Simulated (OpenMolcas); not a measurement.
# Pt²⁺ in CaO: CASSCF and CASPT2 levels and susceptibility

Aim: the ligand-field states of Pt²⁺ in this surrounding, its lowest levels with spin-orbit coupling and its magnetic susceptibility.

The numbers are computed with OpenMolcas 26.06 (state-averaged CASSCF and CASPT2, spin-orbit coupling by RASSI with atomic mean-field integrals), except any that are marked as measured or tabulated.

### 1 What is computed

| Item | Value |
| --- | --- |
| Species | Pt²⁺ (platinum, Z = 78, 76 electrons) |
| Basis | ANO-RCC-VTZP [8s7p5d3f1g], 192 functions with the ligands |
| Scalar Hamiltonian | DKH2, point nucleus |
| Inactive shells | 1s 2s 2p 3s 3p 3d 4s 4p 4d 4f 5s 5p of the metal, and all ligand shells |
| Active space | 8 electrons in 5 orbitals (5d) |
| Some configurations of this space | 5d8 |
| Orbitals | optimised for each spin and parity, averaged over all roots |

The outer shells:

5d8
```
5d [↑↓][↑↓][↑↓][↑ ][↑ ]
```

Pt²⁺ is taken with its 6 nearest oxide ions at 2.18 Å, on the cation site of CaO (a = 4.8105 Å). The rest of the host is ab initio model potentials to 7.6 Å, with orthogonalisation functions on the cations behind the ligands, and point charges beyond; the distance is set by hand, nothing relaxes, and no local charge compensation is placed. Ligand basis ANO-RCC-VDZP.

```xyz
19

Pt    0.0000    0.0000    0.0000
O     2.1800    0.0000    0.0000
O     0.0000    2.1800    0.0000
O    -2.1800    0.0000    0.0000
O     0.0000   -2.1800    0.0000
O     0.0000    0.0000    2.1800
O     0.0000    0.0000   -2.1800
Ca    0.0000    2.4053   -2.4053
Ca    0.0000   -2.4053    2.4053
Ca    0.0000    2.4053    2.4053
Ca    0.0000   -2.4053   -2.4053
Ca    2.4053   -2.4053    0.0000
Ca   -2.4053    2.4053    0.0000
Ca    2.4053    0.0000   -2.4053
Ca   -2.4053    0.0000    2.4053
Ca    2.4053    0.0000    2.4053
Ca   -2.4053    0.0000   -2.4053
Ca    2.4053    2.4053    0.0000
Ca   -2.4053   -2.4053    0.0000
```

The work runs as a chain of OpenMolcas steps in one folder; each step below is one input file. Labels, J, g values, rates, χT and fits are worked out afterwards by a script from the matrices that RASSI stores.

### 2 One- and two-electron integrals

Contents of a.inp:

```
&GATEWAY
Basis set
Pt.ANO-RCC-VTZP.
Pt1 0.0 0.0 0.0 Angstrom
End of basis
Basis set
O.ANO-RCC-VDZP.
L1 2.180000 0.000000 0.000000 Angstrom
L2 0.000000 2.180000 0.000000 Angstrom
L3 0.000000 0.000000 2.180000 Angstrom
End of basis
Basis set
Ca.EMB-AIMP.Pascual.13s7p.1s1p.ECP.CaO.
PseudoCharge
* 3 symmetry-unique lattice sites within 7.6 angstrom
End of basis
Basis set
Ca.EMB-AIMP.Pascual.0s.0s.ECP.CaO.
PseudoCharge
* 24 symmetry-unique lattice sites within 7.6 angstrom
End of basis
Basis set
O.EMB-AIMP.Pascual.0s.0s.ECP.CaO.
PseudoCharge
* 31 symmetry-unique lattice sites within 7.6 angstrom
End of basis
Symmetry
XYZ
AngMom=0.0 0.0 0.0
AMFI
RICD
XField
1037 Angstrom 0
* Evjen-weighted lattice charges
&SEWARD
```

The run is started by

```console
$ OMP_NUM_THREADS=1 MOLCAS_MEM=2457 MOLCAS_PROJECT=a pymolcas a.inp > a.log
```

The program printed:

```text
Basis set label: PT.ANO-RCC...8S7P5D3F1G.

      Electronic valence basis set:
      ------------------
      Associated Effective Charge  78.000000 au
      Associated Actual Charge     78.000000 au
      Nuclear Model: Point charge

      Shell  nPrim  nBasis  Cartesian Spherical Contaminant
         s      24       8        X
         p      21       7        X
         d      15       5                 X
         f      11       3                 X
         g       4       1                 X
                  Relativistic Douglas-Kroll-Hess integrals:
                    - DKH order of Hamiltonian: 2
                    - DKH order of Properties : 0
                  Atomic mean-field integrals
```

### 3 CASSCF: triplets, 10 roots

Contents of a.inp:

```
&RASSCF
FileOrb=start.orb
Symmetry=1
Spin=3
nActEl=8 0 0
Inactive=30 34
Ras2=5 0
CIRoot=10 10 1
SDav=10
CIMx=300
Iter=150 100
PrWF=0.3
OrbListing=Nothing
MaxOrb=0
LevShft=1.0
>>> COPY $Project.JobIph JOB001
```

start.orb holds start orbitals that the driver prepared beforehand, or those of the step before.

The program printed, cut to the lines that bear on the results:

```text
[...]
      Number of active orbitals                  5
[...]
      Spin quantum number                      1.0
[...]
      Active orbitals                            5   0
[...]
      Number of CSFs                            10
      Number of root(s) required                10
[...]
      Convergence after 15 iterations
[...]
      Natural orbitals and occupation numbers for root  1
      sym 1:   2.000000   2.000000   1.000000   2.000000   1.000000
      Natural orbitals and occupation numbers for root  2
      sym 1:   2.000000   1.001773   1.998227   1.998227   1.001773
      Natural orbitals and occupation numbers for root  3
      sym 1:   2.000000   1.998227   1.998227   1.001773   1.001773
::    RASSCF root number  1 Total energy: -18853.15884253
::    RASSCF root number  2 Total energy: -18853.05858489
::    RASSCF root number  3 Total energy: -18853.05858489
[...]
::    RASSCF root number  7 Total energy: -18853.02393125
::    RASSCF root number  8 Total energy: -18852.94408771
::    RASSCF root number  9 Total energy: -18852.94408771
::    RASSCF root number 10 Total energy: -18852.94408771
```

### 4 Reference wave functions, singlets, 15 roots

Contents of a.inp:

```
&RASSCF
FileOrb=start.orb
Symmetry=1
Spin=1
nActEl=8 0 0
Inactive=30 34
Ras2=5 0
CIRoot=15 15 1
SDav=15
CIMx=300
Iter=150 100
PrWF=0.3
OrbListing=Nothing
MaxOrb=0
LevShft=1.0
>>> COPY $Project.JobIph JOB002
```

The run is started by

```console
$ OMP_NUM_THREADS=1 MOLCAS_MEM=2457 MOLCAS_PROJECT=a pymolcas a.inp > a.log
```

The program printed, cut to the lines that bear on the results:

```text
[...]
      Number of active orbitals                  5
[...]
      Spin quantum number                      0.0
[...]
      Active orbitals                            5   0
[...]
      Number of CSFs                            15
      Number of root(s) required                15
[...]
      Convergence after 11 iterations
[...]
      Natural orbitals and occupation numbers for root  1
      sym 1:   1.997670   1.997028   1.999961   1.002671   1.002670
      Natural orbitals and occupation numbers for root  2
      sym 1:   1.998769   1.999411   1.996478   1.002671   1.002670
      Natural orbitals and occupation numbers for root  3
      sym 1:   1.975530   1.975530   1.975530   1.036704   1.036704
::    RASSCF root number  1 Total energy: -18853.10693763
::    RASSCF root number  2 Total energy: -18853.10693763
::    RASSCF root number  3 Total energy: -18853.06404784
[...]
::    RASSCF root number 12 Total energy: -18852.90183262
::    RASSCF root number 13 Total energy: -18852.90183262
::    RASSCF root number 14 Total energy: -18852.90183262
::    RASSCF root number 15 Total energy: -18852.82604716
```

### 5 RASSI: spin-orbit coupling between the states

Contents of a.inp:

```
&RASSI
NrOfJobIphs=2 10 15
1 2 3 4 5 6 7 8 9 10
1 2 3 4 5 6 7 8 9 10 11 12 13 14 15
IphNames
JOB001
JOB002
EJob
SpinOrbit
DIPRint=1.0
SOCoupling=1000.0
Subsets=2
Property=9
'ANGMOM' 1 'ANGMOM' 2 'ANGMOM' 3 'MLTPL  1' 1 'MLTPL  1' 2 'MLTPL  1' 3
'AMFI' 1 'AMFI' 2 'AMFI' 3
SOProperty=3
'ANGMOM' 1 'ANGMOM' 2 'ANGMOM' 3
```

The run is started by

```console
$ OMP_NUM_THREADS=1 MOLCAS_MEM=2457 MOLCAS_PROJECT=a pymolcas a.inp > a.log
```

The program printed, cut to the lines that bear on the results:

```text
SPIN-FREE ENERGIES:
  (Shifted by EMIN (a.u.) =     -18853.1588425332)
 SF State       Relative EMIN(au)   Rel lowest level(eV)    D:o, cm**(-1)
     1             0.0000000000        0.0000000000              0.0000
    11             0.0519049045        1.4124044040          11391.8098
    12             0.0519049045        1.4124044040          11391.8098
    13             0.0947946882        2.5794948742          20805.0292
     2             0.1002576427        2.7281494409          22004.0092
     3             0.1002576427        2.7281494409          22004.0092
     4             0.1002576427        2.7281494409          22004.0092
     5             0.1349112803        3.6711229573          29609.6035
     6             0.1349112803        3.6711229573          29609.6035
     7             0.1349112803        3.6711229573          29609.6035
[...]
Eigenvalues of complex Hamiltonian:
   -----------------------------------
  (Shifted by EMIN (a.u.) =     -18853.1588425332)
 SO State       Relative EMIN(au)   Rel lowest level(eV)    D:o, cm**(-1)
     1            -0.0086570871        0.0000000001              0.0000
     2            -0.0086570871        0.0000000001              0.0000
     3            -0.0086570871        0.0000000000              0.0000
     4             0.0383486674        1.2790917425          10316.5706
     5             0.0383486674        1.2790917425          10316.5706
     6             0.0794613533        2.3978249175          19339.7622
     7             0.0865691986        2.5912392402          20899.7539
     8             0.0865691985        2.5912392398          20899.7539
     9             0.0867952779        2.5973911738          20949.3726
    10             0.0867952780        2.5973911746          20949.3726
    11             0.0867952779        2.5973911736          20949.3726
[...]
```

Time for these steps: 44 s (1 thread of Arm Neoverse V2, shared host).

States without spin-orbit coupling:

| state | degeneracy | E (cm-1) |
| --- | --- | --- |
| 3A2 | 1 | 0 |
| 1E | 2 | 11392 |
| 1A1 | 1 | 20805 |
| 3T2 | 3 | 22004 |
| 3T1 | 3 | 29610 |
| 1T2 | 3 | 32828 |
| 1T1 | 3 | 36148 |
| 3T1 | 3 | 47133 |
| 1E | 2 | 56398 |
| 1T2 | 3 | 56407 |
| 1A1 | 1 | 73040 |

With spin-orbit coupling:

```csv
E (cm-1),Degeneracy,Label,2S+1
0.0,3,T2,3
10317,2,E,1
19340,1,A1,1
20900,2,E,3
20949,3,T1,3
23694,3,T2,3
25956,1,A2,3
31371,3,T2,3
31619,3,T1,3
32569,1,A1,3
33783,2,E,3
34611,3,T2,1
38663,3,T1,1
46529,1,A1,3
49212,3,T1,3
50893,2,E,3
51378,3,T2,3
60144,2,E,1
60381,3,T2,1
77699,1,A1,1
```

Powder χT (cm³ K/mol): 1.47 at 2 K, 1.47 at 5 K, 1.47 at 10 K, 1.47 at 20 K, 1.47 at 50 K, 1.47 at 100 K, 1.48 at 150 K, 1.48 at 200 K, 1.48 at 250 K, 1.49 at 300 K.

A ligand-field fit to the states below 45000 cm-1 gives 10Dq = 21701 cm-1, B = 744 cm-1 and C = 2664 cm-1 (C/B = 3.58), with a deviation of 81 cm-1.

The orbitals of the open shell are 80 to 91 % metal; the Mulliken charge of the metal is +1.40 e.

### 6 CASPT2: IPEA 0.25, imaginary shift 0.1 (closed shells correlated: 5s 5p of the metal, with ligand shells; the Frozen line counts the rest)

Contents of a.inp:

```
>>> COPY JOB001 $Project.JobIph
&CASPT2
Multistate=10 1 2 3 4 5 6 7 8 9 10
NoMult
Frozen=17 19
IPEA=0.25
Imaginary=0.1
MaxIter=60
WThr=0.0 0.3 0.05
PrWF=0.5
NoMix
>>> COPY JOB002 $Project.JobIph
&CASPT2
Multistate=15 1 2 3 4 5 6 7 8 9 10 11 12 13 14 15
NoMult
Frozen=17 19
IPEA=0.25
Imaginary=0.1
MaxIter=60
WThr=0.0 0.3 0.05
PrWF=0.5
NoMix
```

The program printed:

```text
Orbital specifications:
      -----------------------

      Symmetry species                           1   2
                                                ag  au
      Frozen orbitals                           17  19
      Inactive orbitals                         13  15
      Active orbitals                            5   0
      Secondary orbitals                        61  62
      Deleted orbitals                           0   0
      Number of basis functions                 96  96
Type of calculation                        SS-CASPT2
      Fock operator                              state-specific
      IPEA shift                                 0.25
      Real shift                                 0.00
      Imaginary shift                            0.10
      The input orbitals will be transformed to quasi-canonical
Reference energy:      -18853.1588425332
      E2 (Non-variational):      -1.7665985242
      Shift correction:          -0.0014506945
      E2 (Variational):          -1.7680492187
      Total energy:          -18854.9268917519
      Residual norm:              0.0000000981
      Reference weight:           0.68464
      Contributions to the CASPT2 correlation energy
      Active & Virtual Only:         -0.1693348111
      One Inactive Excited:          -0.3518295961
      Two Inactive Excited:          -1.2454341170
Reference energy:      -18853.0585848904
      E2 (Non-variational):      -1.7589745458
      Shift correction:          -0.0014593283
      E2 (Variational):          -1.7604338741
      Total energy:          -18854.8190187645
      Residual norm:              0.0000003534
      Reference weight:           0.68527
      Contributions to the CASPT2 correlation energy
      Active & Virtual Only:         -0.1648515291
      One Inactive Excited:          -0.3539412943
      Two Inactive Excited:          -1.2401817224
::    CASPT2 Root  1     Total energy: -18854.92689175
::    CASPT2 Root  2     Total energy: -18854.81901876
::    CASPT2 Root  3     Total energy: -18854.81901912
::    CASPT2 Root  4     Total energy: -18854.81899192
::    CASPT2 Root  5     Total energy: -18854.79447373
::    CASPT2 Root  6     Total energy: -18854.79604668
::    CASPT2 Root  7     Total energy: -18854.79602896
::    CASPT2 Root  8     Total energy: -18854.70383579
::    CASPT2 Root  9     Total energy: -18854.70379758
::    CASPT2 Root 10     Total energy: -18854.70406304
Orbital specifications:
      -----------------------

      Symmetry species                           1   2
                                                ag  au
      Frozen orbitals                           17  19
      Inactive orbitals                         13  15
      Active orbitals                            5   0
      Secondary orbitals                        61  62
      Deleted orbitals                           0   0
      Number of basis functions                 96  96
Type of calculation                        SS-CASPT2
      Fock operator                              state-specific
      IPEA shift                                 0.25
      Real shift                                 0.00
      Imaginary shift                            0.10
      The input orbitals will be transformed to quasi-canonical
Reference energy:      -18853.1069376287
      E2 (Non-variational):      -1.7895334670
      Shift correction:          -0.0016147888
      E2 (Variational):          -1.7911482558
      Total energy:          -18854.8980858845
      Residual norm:              0.0000001388
      Reference weight:           0.67778
      Contributions to the CASPT2 correlation energy
      Active & Virtual Only:         -0.1712537199
      One Inactive Excited:          -0.3715665137
      Two Inactive Excited:          -1.2467132334
Reference energy:      -18853.1069376285
      E2 (Non-variational):      -1.7895682750
      Shift correction:          -0.0016140357
      E2 (Variational):          -1.7911823107
      Total energy:          -18854.8981199392
      Residual norm:              0.0000001390
      Reference weight:           0.67778
      Contributions to the CASPT2 correlation energy
      Active & Virtual Only:         -0.1712806621
      One Inactive Excited:          -0.3715744653
      Two Inactive Excited:          -1.2467131476
::    CASPT2 Root  1     Total energy: -18854.89808588
::    CASPT2 Root  2     Total energy: -18854.89811994
::    CASPT2 Root  3     Total energy: -18854.86356881
::    CASPT2 Root  4     Total energy: -18854.79076437
::    CASPT2 Root  5     Total energy: -18854.78887531
::    CASPT2 Root  6     Total energy: -18854.79073035
::    CASPT2 Root  7     Total energy: -18854.77799302
::    CASPT2 Root  8     Total energy: -18854.77795796
::    CASPT2 Root  9     Total energy: -18854.77800688
::    CASPT2 Root 10     Total energy: -18854.67524035
::    CASPT2 Root 11     Total energy: -18854.67521503
::    CASPT2 Root 12     Total energy: -18854.67504923
::    CASPT2 Root 13     Total energy: -18854.67505391
::    CASPT2 Root 14     Total energy: -18854.67500122
::    CASPT2 Root 15     Total energy: -18854.62180649
```

This run took 2.8 min in all on 1 thread of Arm Neoverse V2, shared host.

SS-CASPT2: lowest energy less the reference's lowest, -1.7680 hartree; reference weights 0.672 to 0.685.

States without spin-orbit coupling:

| state | degeneracy | E (cm-1) |
| --- | --- | --- |
| 3A2 | 1 | 0 |
| 1E | 2 | 6318 |
| 1A1 | 1 | 13898 |
| 3T2 | 3 | 23677 |
| 3T1 | 3 | 28834 |
| 1T2 | 3 | 30017 |
| 1T1 | 3 | 32681 |
| 3T1 | 3 | 48941 |
| 1E | 2 | 55234 |
| 1T2 | 3 | 55276 |
| 1A1 | 1 | 66958 |

With spin-orbit coupling:

| E (cm-1) | Degeneracy | Label | 2S+1 |
| --- | --- | --- | --- |
| 0 | 3 | T2 | 3 |
| 5910 | 2 | E | 1 |
| 13480 | 1 | A1 | 1 |
| 21680 | 2 | E | 3 |
| 22010 | 3 | T1 | 3 |
| 24300 | 3 | T2 | 3 |
| 27580 | 1 | A2 | 3 |
| 30800 | 1 | A1 | 3 |
| 30940 | 3 | T2 | 3 |
| 31100 | 3 | T1 | 3 |
| 32700 | 3 | T2 | 3 |
| 33130 | 2 | E | 3 |
| 35540 | 3 | T1 | 1 |
| 47340 | 1 | A1 | 3 |
| 50830 | 3 | T1 | 3 |
| 52200 | 3 | T2 | 3 |
| 52390 | 2 | E | 3 |
| 59150 | 2 | E | 1 |
| 59750 | 3 | T2 | 1 |
| 72350 | 1 | A1 | 1 |

Powder χT (cm³ K/mol): 1.43 at 2 K, 1.43 at 5 K, 1.43 at 10 K, 1.44 at 20 K, 1.44 at 50 K, 1.44 at 100 K, 1.44 at 150 K, 1.45 at 200 K, 1.45 at 250 K, 1.45 at 300 K.

A ligand-field fit to the states below 45000 cm-1 gives 10Dq = 23616 cm-1, B = 501 cm-1 and C = 1520 cm-1 (C/B = 3.04), with a deviation of 331 cm-1.

### 7 The methods side by side

A. CASSCF
B. SS-CASPT2, IPEA 0.25, imaginary shift 0.1 (closed shells correlated: 5s 5p of the metal, with ligand shells; the Frozen line counts the rest)

| method | ground state | first state of that spin (cm-1) | first gap with spin-orbit (cm-1) | χT at 300 K |
| --- | --- | --- | --- | --- |
| A | 3A2 | 3T2 22000 | 10316.6 | 1.49 |
| B | 3A2 | 3T2 23680 | 5909.6 | 1.45 |

### 8 Summary of results

| quantity | value |
| --- | --- |
| method | SS-CASPT2, IPEA 0.25, imaginary shift 0.1 (closed shells correlated: 5s 5p of the metal, with ligand shells; the Frozen line counts the rest) |
| spin-free ground state | 3A2, 1-fold in its orbital part |
| first state of the same spin within the active space | 3T2 at 23700 cm⁻¹ |
| lowest level | 3-fold T2 |
| next level | 5909.6 cm⁻¹ |
| χT at 300 K | 1.45 cm³ K/mol |
| effective moment at 300 K | 3.41 μB |

Cost by method:

| method | time of its own steps | time with the reference |
| --- | --- | --- |
| A. CASSCF | 44 s | 44 s |
| B. SS-CASPT2, IPEA 0.25, imaginary shift 0.1, +5s 5p | 2.8 min | 3.5 min |

Times are of one thread on a shared host.

The spin-free ground state (3A2) is 1-fold and keeps the highest spin of the shell. χT at 300 K is 1.45, against 1.00 cm³ K/mol for the spin alone, so orbital moment adds to it. A ligand-field fit to the states below 45000 cm-1 gives 10Dq = 23616 cm-1, B = 501 cm-1 and C = 1520 cm-1 (C/B = 3.04), with a deviation of 331 cm-1. CASPT2 does not keep the components of a term degenerate, and the means are used.
